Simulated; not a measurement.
# TaN (zincblende): one cell, many starting occupations (series 2), part 3 of 4

DFT+U has many self-consistent solutions. How far apart do the states of TaN (zincblende) lie when only the starting occupations change? Cell and atoms stay fixed. This structure was made by substitution into a known type, so it needn't be the compound's stable form.

DFT r²SCAN+U (U = 4 eV, J = 0.9 eV on Ta d), plane waves, PAW, no spin–orbit coupling unless a run says so. The steps go on from the part before.

## (5) Random orbitals: fully mixed, one electron fewer

input.yaml reads:

```yaml
crystal:
  lattice:
    - [0.0, 2.49114377, 2.49114377]
    - [2.49114377, 0.0, 2.49114377]
    - [2.49114377, 2.49114377, 0.0]
  atoms:
    - { symbol: Ta, position: [0.0, 0.0, 0.0], spin: 1.0 }
    - { symbol: "N", position: [0.25, 0.25, 0.25] }
basis:
  ecutwfc: 500
  ecutrho_ratio: 4
kpoints:
  mp_grid: { grid: [7, 7, 7] }
hamiltonian:
  xc: r2scan
  hubbard:
    sites:
      - { site: 0, l: d, u: 4.0, j: 0.9, starting_ns: [{ spin: up, occupation_matrix: s0up }, { spin: down, occupation_matrix: s0down }] }
    occupation_matrices:
      s0up:
        matrix:
          - [0.18755, 0.16755, -0.03191, -0.28323, -0.1476]
          - [0.16755, 0.18755, -0.03191, -0.28323, -0.1476]
          - [-0.03191, -0.03191, 0.02608, 0.05395, 0.02811]
          - [-0.28323, -0.28323, 0.05395, 0.4988, 0.24952]
          - [-0.1476, -0.1476, 0.02811, 0.24952, 0.15003]
      s0down:
        matrix:
          - [0.02, 0.0, 0.0, 0.0, 0.0]
          - [0.0, 0.02, 0.0, 0.0, 0.0]
          - [0.0, 0.0, 0.02, 0.0, 0.0]
          - [0.0, 0.0, 0.0, 0.02, 0.0]
          - [0.0, 0.0, 0.0, 0.0, 0.02]
    ns_hold: { iters: 5 }
scf:
  occupations: { method: gaussian, width: 0.05 }
  lower_state_search: "off"
  max_iter: 150
output:
  forces: true
  stress: true
  eigenvalues: true
  populations: true
  hubbard: { sites: [{ site: 0, l: d }] }
magnetization:
  spin_polarized: true
```

The typed matrices are held for 5 cycles.

Started as:

```
> dft run input.yaml --threads 2 --pin off --max-ram 3072MiB --backend cpu --events-out ev --progress --plain --runs-dir out
```

What it wrote:

```text
Warning: crystal.symmetry: narrowed to the stabiliser of the occupation matrices — unitary ops 24 → 1; lowered by the specified shell (site 0, l: d); largest admitted image defect 2.2e-16, smallest excluded 3.8e-2 — at a splitting's scale: the group the occupation matrices' own texture admits
Warning: RAYON_NUM_THREADS=2 ignored (pool sized by the plan → 2); use --threads N
Ta: projections on atomic orbitals take those of the free atom [Kr 4d10 4f14] 5s2 5p6 5d3 6s2, of charge +0.00 (hamiltonian.pseudopotentials.projection_atoms); the dataset's partial waves leave at most 6.0e-5 of an orbital's norm unspanned inside its sphere
N: projections on atomic orbitals take those of the free atom [He] 2s2 2p3, of charge +0.00 (hamiltonian.pseudopotentials.projection_atoms); the dataset's partial waves leave at most 9.3e-9 of an orbital's norm unspanned inside its sphere
Engine: dft, aarch64-unknown-linux-gnu
Pseudopotentials: kind: paw
Pseudopotential: Ta, paw, valence charge 13, recommended cutoff 500 eV (meta_gga), Ta.paw
Pseudopotential: N, paw, valence charge 5, recommended cutoff 500 eV (meta_gga), N.paw
Functional definition: r2SCAN
  parameter k0 = 0.174
  parameter k1 = 0.065
  parameter a1 = 4.9479
  exchange = r2scan_x(k0 = k0, k1 = k1, a1 = a1)
  correlation = r2scan_c
Crystal: 2 atoms, lattice volume = 30.919 Å³
Basis set: ecut = 500 eV, 749 PW (Γ), exchange–correlation on 108×108×108 points (64 copies of the dense FFT grid, shifted against one another)
Bands: 14, of which v1, the nominal top of the filled ones, is band 9 counted from 1 (8 counted from 0)
Symmetry: 1 space group operations
k-points: 172 of 343 (time reversal used)
Non-local potential: Ta, projectors of the file, l = 0: 3, l = 1: 2, l = 2: 2, l = 3: 1
Non-local potential: N, projectors of the file, l = 0: 2, l = 1: 2, l = 2: 1
PAW form: soft (Blöchl's): semilocal exchange-correlation on the pseudo side does not see the compensation charge
PAW frozen core: Ta, regenerated for the run's functional (the file was generated under x = pbe(κ = 0.804, μ = 0.2195149727645171), c = pbe(β = 0.06672455060314922))
PAW frozen core: N, regenerated for the run's functional (the file was generated under x = pbe(κ = 0.804, μ = 0.2195149727645171), c = pbe(β = 0.06672455060314922))
PAW one-centre angular grid: Ta, 590 points (default); XC on 160 Gauss nodes
PAW one-centre angular grid: N, 302 points (default); XC on 160 Gauss nodes
Initial density: superposition of atomic densities (chi_scale 0.1, normalization cell, long waves kept (reshape's long-wave potential 0.00 eV rms))
Starting moments: Σ|m| = 1 μB on 1 of 2 sites
Initial wavefunctions: pseudopotential atomic-orbital guess
Functional: x = r2scan, c = r2scan; τ floored in thin density (d = 2e-4 eV/Å³)
SCF iter   1: F=—  HF=-10325.710274 eV  |F-HF|=—  |Δ(HF+E_count)|=         —  Δρ=5.09e-2 (↑5.09e-2 ↓4.42e-2)  dr2=2.39e0  dr2_τ=1.01e-1  dr2_m=2.09e-1  M=0.732 μB ∫|m|=0.747 μB  β_m=0.30  ethr=3.10e-3  ⟨swp⟩=6.0  Hψ=25409  notcnv=0
preconditioner: auto → none  [metal: Δε(μ)=0.009 eV  Ē_g=11.276 eV  σ=0.050 eV  W_gap=0.10  n_scr=8 (ndim 8)  ℏωp=21.1 eV  f_vac=0.000  D(μ)=1.08/eV (n_scr^D=8)  sad-step TF]
SCF iter   2: F=—  HF=-10325.613260 eV  |F-HF|=—  |Δ(HF+E_count)|=   9.70e-2  Δρ=3.36e-2 (↑3.36e-2 ↓2.91e-2)  dr2=7.77e-1  dr2_τ=1.32e-2  dr2_m=1.13e-1  M=0.700 μB ∫|m|=0.743 μB  β_m=0.30  ethr=3.10e-3  ⟨swp⟩=2.7  Hψ=10651  notcnv=0  defer=275  κ⁻¹=1.0e0(r=1)
SCF iter   3: F=—  HF=-10325.654603 eV  |F-HF|=—  |Δ(HF+E_count)|=   4.13e-2  Δρ=1.99e-2 (↑1.99e-2 ↓1.86e-2)  dr2=8.51e-2  dr2_τ=9.42e-3  dr2_m=6.22e-2  M=0.667 μB ∫|m|=0.744 μB  β_m=0.30  ethr=3.10e-3  ⟨swp⟩=2.1  Hψ=7662  notcnv=0  defer=275  κ⁻¹=1.3e-2(r=2)
SCF iter   4: F=—  HF=-10325.727721 eV  |F-HF|=—  |Δ(HF+E_count)|=   7.31e-2  Δρ=1.18e-2 (↑1.18e-2 ↓1.10e-2)  dr2=4.03e-3  dr2_τ=8.08e-4  dr2_m=3.53e-2  M=0.645 μB ∫|m|=0.745 μB  β_m=0.30  ethr=4.73e-4  ⟨swp⟩=2.9  Hψ=10682  notcnv=0  defer=277  κ⁻¹=3.8e-4(r=3)
SCF iter   5: F=—  HF=-10325.755791 eV  |F-HF|=—  |Δ(HF+E_count)|=   2.81e-2  Δρ=8.53e-3 (↑8.53e-3 ↓8.33e-3)  dr2=5.54e-4  dr2_τ=3.85e-4  dr2_m=2.00e-2  M=0.633 μB ∫|m|=0.751 μB  β_m=0.30  ethr=2.24e-5  ⟨swp⟩=2.1  Hψ=8762  notcnv=0  defer=277  κ⁻¹=8.0e-5(r=4)
SCF iter   6: F=—  HF=-10325.772029 eV  |F-HF|=—  |Δ(HF+E_count)|=   1.62e-2  Δρ=6.55e-3 (↑6.55e-3 ↓6.18e-3)  dr2=1.63e-4  dr2_τ=2.05e-4  dr2_m=1.14e-2  M=0.625 μB ∫|m|=0.759 μB  β_m=0.30  ethr=3.08e-6  ⟨swp⟩=2.0  Hψ=8168  notcnv=0  defer=277  κ⁻¹=3.4e-6(r=5)
Mixer restart at iter 6: flushing history
SCF iter   7: F=-10326.828885 eV  HF=-10326.292588 eV  |F-HF|=5.36e-1  |Δ(HF+E_count)|=         —  Δρ=5.62e-3 (↑4.77e-3 ↓5.62e-3)  dr2=1.05e-2  dr2_τ=3.63e-4  dr2_m=5.65e-3  M=0.620 μB ∫|m|=0.755 μB  β_m=1.20  ethr=9.05e-7  ⟨swp⟩=3.8  Hψ=12693  notcnv=0  defer=277
Mixer restart at iter 7: flushing history
spin-set hold released at iteration 7 (site moments contracting): the magnetisation degrees of freedom join the quasi-Newton model from the next iteration; the mixer history was flushed
SCF iter   8: F=-10326.858701 eV  HF=-10326.577141 eV  |F-HF|=2.82e-1  |Δ(HF+E_count)|=   2.85e-1  Δρ=2.31e-3 (↑2.31e-3 ↓2.09e-3)  dr2=5.08e-3  dr2_τ=5.90e-5  dr2_m=1.70e-4  M=0.593 μB ∫|m|=0.764 μB  β_m=1.20  ethr=9.05e-7  ⟨swp⟩=3.4  Hψ=14908  notcnv=0  defer=277  κ⁻¹=1.0e0(r=1)
[... 21 lines left out ...]
SCF iter  30: F=-10326.958287 eV  HF=-10326.958286 eV  |F-HF|=1.32e-6  |Δ(HF+E_count)|=   4.12e-6  Δρ=3.59e-5 (↑3.59e-5 ↓2.54e-5)  dr2=2.58e-7  dr2_τ=1.60e-8  dr2_m=1.42e-7  M=0.683 μB ∫|m|=0.840 μB  β_m=1.20  ethr=1.76e-9  ⟨swp⟩=2.3  Hψ=7852  notcnv=0  defer=269  κ⁻¹=1.9e-4(r=8)
SCF iter  31: F=-10326.958291 eV  HF=-10326.958290 eV  |F-HF|=8.89e-7  |Δ(HF+E_count)|=   4.51e-6  Δρ=2.44e-5 (↑2.44e-5 ↓1.38e-5)  dr2=1.85e-7  dr2_τ=2.07e-9  dr2_m=1.11e-8  M=0.683 μB ∫|m|=0.840 μB  β_m=1.20  ethr=1.43e-9  ⟨swp⟩=2.9  Hψ=8696  notcnv=0  defer=269  κ⁻¹=1.1e-4(r=8)
SCF iter  32: F=-10326.958295 eV  HF=-10326.958295 eV  |F-HF|=6.41e-7  |Δ(HF+E_count)|=   4.32e-6  Δρ=2.02e-5 (↑2.02e-5 ↓1.10e-5)  dr2=1.22e-7  dr2_τ=1.66e-9  dr2_m=1.01e-8  M=0.683 μB ∫|m|=0.840 μB  β_m=1.20  ethr=1.03e-9  ⟨swp⟩=3.4  Hψ=10046  notcnv=0  defer=269  κ⁻¹=5.9e-4(r=8)
SCF iter  33: F=-10326.958299 eV  HF=-10326.958299 eV  |F-HF|=3.87e-7  |Δ(HF+E_count)|=   3.89e-6  Δρ=1.64e-5 (↑1.64e-5 ↓9.38e-6)  dr2=7.79e-8  dr2_τ=1.68e-9  dr2_m=8.92e-9  M=0.683 μB ∫|m|=0.840 μB  β_m=1.20  ethr=5.56e-10  ⟨swp⟩=9.6  Hψ=25489  notcnv=0  κ⁻¹=3.9e-4(r=8)
SCF iter  34: F=-10326.958302 eV  HF=-10326.958302 eV  |F-HF|=1.69e-7  |Δ(HF+E_count)|=   3.41e-6  Δρ=1.07e-5 (↑1.07e-5 ↓8.19e-6)  dr2=4.16e-8  dr2_τ=6.11e-10  dr2_m=1.77e-9  M=0.683 μB ∫|m|=0.840 μB  β_m=1.20  ethr=4.33e-10  ⟨swp⟩=7.1  Hψ=24777  notcnv=0  κ⁻¹=1.2e-3(r=8)
iter 35 did not close the SCF: its close was put off for a magnetic moment that had not settled (scf_convergence_deferred on its scf_iter line)
SCF iter  35: F=-10326.958303 eV  HF=-10326.958303 eV  |F-HF|=1.04e-7  |Δ(HF+E_count)|=   8.19e-7  Δρ=7.86e-6 (↑7.86e-6 ↓5.80e-6)  dr2=1.65e-8  dr2_τ=4.09e-10  dr2_m=2.17e-9  M=0.683 μB ∫|m|=0.840 μB  β_m=1.20  ethr=2.31e-10  ⟨swp⟩=5.9  Hψ=22431  notcnv=0  κ⁻¹=2.8e-3(r=8)
iter 36 did not close the SCF: its close was put off for a magnetic moment that had not settled (scf_convergence_deferred on its scf_iter line)
SCF iter  36: F=-10326.958303 eV  HF=-10326.958303 eV  |F-HF|=5.88e-8  |Δ(HF+E_count)|=   2.95e-7  Δρ=5.85e-6 (↑5.85e-6 ↓3.93e-6)  dr2=9.53e-9  dr2_τ=1.56e-10  dr2_m=7.46e-10  M=0.683 μB ∫|m|=0.840 μB  β_m=1.20  ethr=9.19e-11  ⟨swp⟩=2.2  Hψ=18396  notcnv=0  κ⁻¹=4.9e-3(r=8)
SCF iter  37: F=-10326.958303 eV  HF=-10326.958303 eV  |F-HF|=2.48e-8  |Δ(HF+E_count)|=   1.88e-7  Δρ=3.86e-6 (↑3.86e-6 ↓2.62e-6)  dr2=3.95e-9  dr2_τ=6.80e-11  dr2_m=4.52e-10  M=0.683 μB ∫|m|=0.840 μB  ethr=5.29e-11  ⟨swp⟩=2.3  Hψ=18337  notcnv=0
WARN: hamiltonian.hubbard: on 1 of 2 specified blocks the occupation matrix of this SCF's result fails the test of the specified filling. At site 0 ↑ (sites count from 0 in the list of atoms of the cell that this SCF solves) the least filled combination of the orbitals specified full has occupation 0.678, and the fullest combination of the orbitals specified empty has occupation 0.504; the filling counts as kept where the first is at least 0.75 and exceeds the second by more than 0.25. The state of this SCF's result may not hold the specified filling, though these bounds can also misjudge a state that does. This warning does not say which state is lower in energy, or whether the specified filling is a self-consistent state at all; see hamiltonian.hubbard.sites[].starting_ns, Limitations, and scf.initial_density.shell_occupations in the input reference
SCF 1 converged in 37 iterations: F = -10326.958303 eV  dr2 = 3.95e-9
this state was not tested for a lower state beside it, because the mixer in use, unlike msr1, does not test its closes by its own steps (another_mixer; see scf.mixing.algorithm and scf.lower_state_search)
SCF converged after 37 iterations
Magnetization: 0.6830 μB (9.3415 up, 8.6585 down)
Absolute magnetization: 0.8437 μB (∫|ρ↑−ρ↓|, with the PAW one-centre terms)
Spin contamination: 0.1518 ħ² per cell (⟨S²⟩ above its minimum at these occupations)
Per-site moments (μB) at R_I (Å): [(0.3747058711505029, 0.8899249380859772), (-0.028630763179325724, 0.8899249380859772)]
Free energy (F): -10326.958303 eV
Harris-Foulkes:  -10326.958303 eV  (|F-HF|=2.48e-8)
Internal energy: -10326.957492 eV  (E = F + TS)
E sigma→0 (E₀):  -10326.957898 eV
Entropy (-TS):   -0.000811 eV (-0.406 meV/atom)
Fermi energy:    13.862206 eV
--- Per-component energies (eV) ---
  E_band       = -184.930461
  E_kinetic    = 492.469547
  E_local      = -952.293373  (includes V_loc(G=0)·N_el)
  E_nonlocal   = 58.280966
  E_hartree    = 321.255853
  E_xc         = -261.879553
  E_vxc        = -303.395099  (∫ρ·V_xc dr)
  E_hubbard    = 2.834006  (on-site DFT+U / exact-exchange correction)
  E_vhub       = 0.250297  (the Hubbard potential's part of the band-sum identity)
  E_paw        = -8550.837922  (= ΣΔE_a)
  E_vpaw       = -138.682481  (= ΣTr[D̂ρ^β])
  E_aug_tail   = 0.000106  (compensation charges beyond the density's cutoff)
  E_vtau       = 15.927587  (kinetic-family band-sum trace: ∫τ·v_τ [+ j·A + Jᵃ·Aᵃ] dr)
  E_ewald      = -1436.001276
  E_core_change = -0.785845  (= ΣΔE_core)
  E_smearing   = -0.000811  (= −TS)
  E_closure    = 0.000000  (closes the sum)
  Σ components = -10326.958303   (vs F -10326.958303, Δ=0.00e0)
--- DFT+U+J on-site energies (Liechtenstein; fll double counting; per corrected site; eV) ---
  site 0 (l=d): U=4.0000  J=0.9000  Tr N=3.4953  E_int=18.976882  E_dc=16.142876  E_U=2.834006
--- Specified on-site occupations, and those of the state reported ---
  electrons in the specified blocks: 1.1500 specified, 3.4953 found
  site 0 (l=d) ↑: largest change of an orbital's occupation 0.5446; electrons 1.0500 specified, 2.1197 found; spectral distance 0.6536
  site 0 (l=d) ↓: largest change of an orbital's occupation 0.3655; electrons 0.1000 specified, 1.3755 found; spectral distance 0.6344
--- Forces (eV/Å), atoms counted from 1 ---
  atom   1  Ta    -0.00001001     0.00042654    -0.00054689
  atom   2  N      0.00001433    -0.00041149     0.00054688
  max |Σ_I F_I| component: 1.51e-5 eV/Å
--- Stress (GPa, compression-positive) ---
      -21.336765       0.001681      -0.001500
        0.001686     -18.888388       0.000173
       -0.001503       0.000172     -18.886746
  P = ⅓ Tr σ = -19.7040 GPa (-197.040 kbar)
--- Band table (eV; the first three rows and the last of 344) ---
  k-point 0 ↑: bands = ["-57.5621", "-23.4056", "-23.4055", "-23.2740", "-3.4854", "7.3899", "8.0799", "8.0808", "12.3141", "12.6771", "15.1247", "18.8320", "19.6837", "19.6850"]
  k-point 1 ↑: bands = ["-57.5599", "-23.4428", "-23.4120", "-23.2921", "-3.2931", "7.2874", "7.9138", "8.2005", "12.2472", "13.6591", "14.9568", "18.5993", "19.4666", "19.8239"]
  k-point 2 ↑: bands = ["-57.5536", "-23.5369", "-23.4264", "-23.3207", "-2.8700", "7.0892", "7.9374", "8.4358", "12.4189", "14.9474", "15.1591", "17.8050", "18.8841", "19.4522"]
  k-point 171 ↓: bands = ["-57.2292", "-23.2557", "-23.1097", "-22.5984", "-2.4961", "7.5415", "8.4650", "8.6583", "13.8102", "15.5192", "17.0418", "18.2975", "18.3586", "19.2142"]
Occupation matrices written to <dir>
--- Löwdin populations: 2 sites ---
  site symbol       q [e]    m [muB]
     0     Ta     12.0095     0.7542
     1      N      5.8547    -0.0580
  spilling = 0.007544 (of n_electrons = 18.000000)
--- Occupation matrices: 1 shell (run DFT+U table (all-electron-ortho-atomic); ε = 1.68e-2) ---
  Ta0 d_5D: site group Td (-43m)
  Ta0 d_5D up     Tr n = 2.1197  λ = 0.151 0.342 0.342 0.450 0.835  [z2 0.75 (E 1.00) E(1.00) | 2× xz 0.50 (T2 1.00) T2(1.00) | yz 1.00 (T2 1.00) T2(1.00) | x2-y2 0.75 (E 1.00) E(1.00)]
  Ta0 d_5D dn     Tr n = 1.3755  λ = 0.094 0.156 0.370 0.370 0.385  [x2-y2 0.75 (E 1.00) E(1.00) | z2 0.75 (E 1.00) E(1.00) | 3× xz 0.33 (T2 1.00) T2(1.00)]
  specified occupation → Ta0 d_5D up: matrix, ‖Δ‖_F = 0.8518, Tr Δ = -1.0697, displaced = 0.8897, d_λ = 0.6536; orbital distance = 0.7995
  specified occupation → Ta0 d_5D dn: matrix, ‖Δ‖_F = 0.6344, Tr Δ = -1.2755, displaced = 0.6378, d_λ = 0.6344; orbital distance = 0.0000
  Tr n, λ and their labels are of the run-group-symmetrised matrices; stabiliser: 8 of 48 elements of G0×{1,Θ} (closed), max defect 1.4e-3 at τ = 3.6e-3
```

Wall time 2.5 min (2 threads of Arm Neoverse N1, shared host); peak memory 0.6 GiB.

Result: no gap, pressure -19.7 GPa, moments in spheres Ta 0.37 μB, largest force component 0.00 eV/Å, 1 symmetry operation imposed. The program reports that the typed filling wasn't kept.

How the shells are filled (orbitals counted by the eigenvalues of the occupation matrices):

```tsv
shell	channel	electrons	over 0.8	0.2 to 0.8	under 0.2
Ta 5d (atom 1)	up	2.12	1	3	1
Ta 5d (atom 1)	down	1.38	0	3	2
```

(Continued in part 4 of 4.)
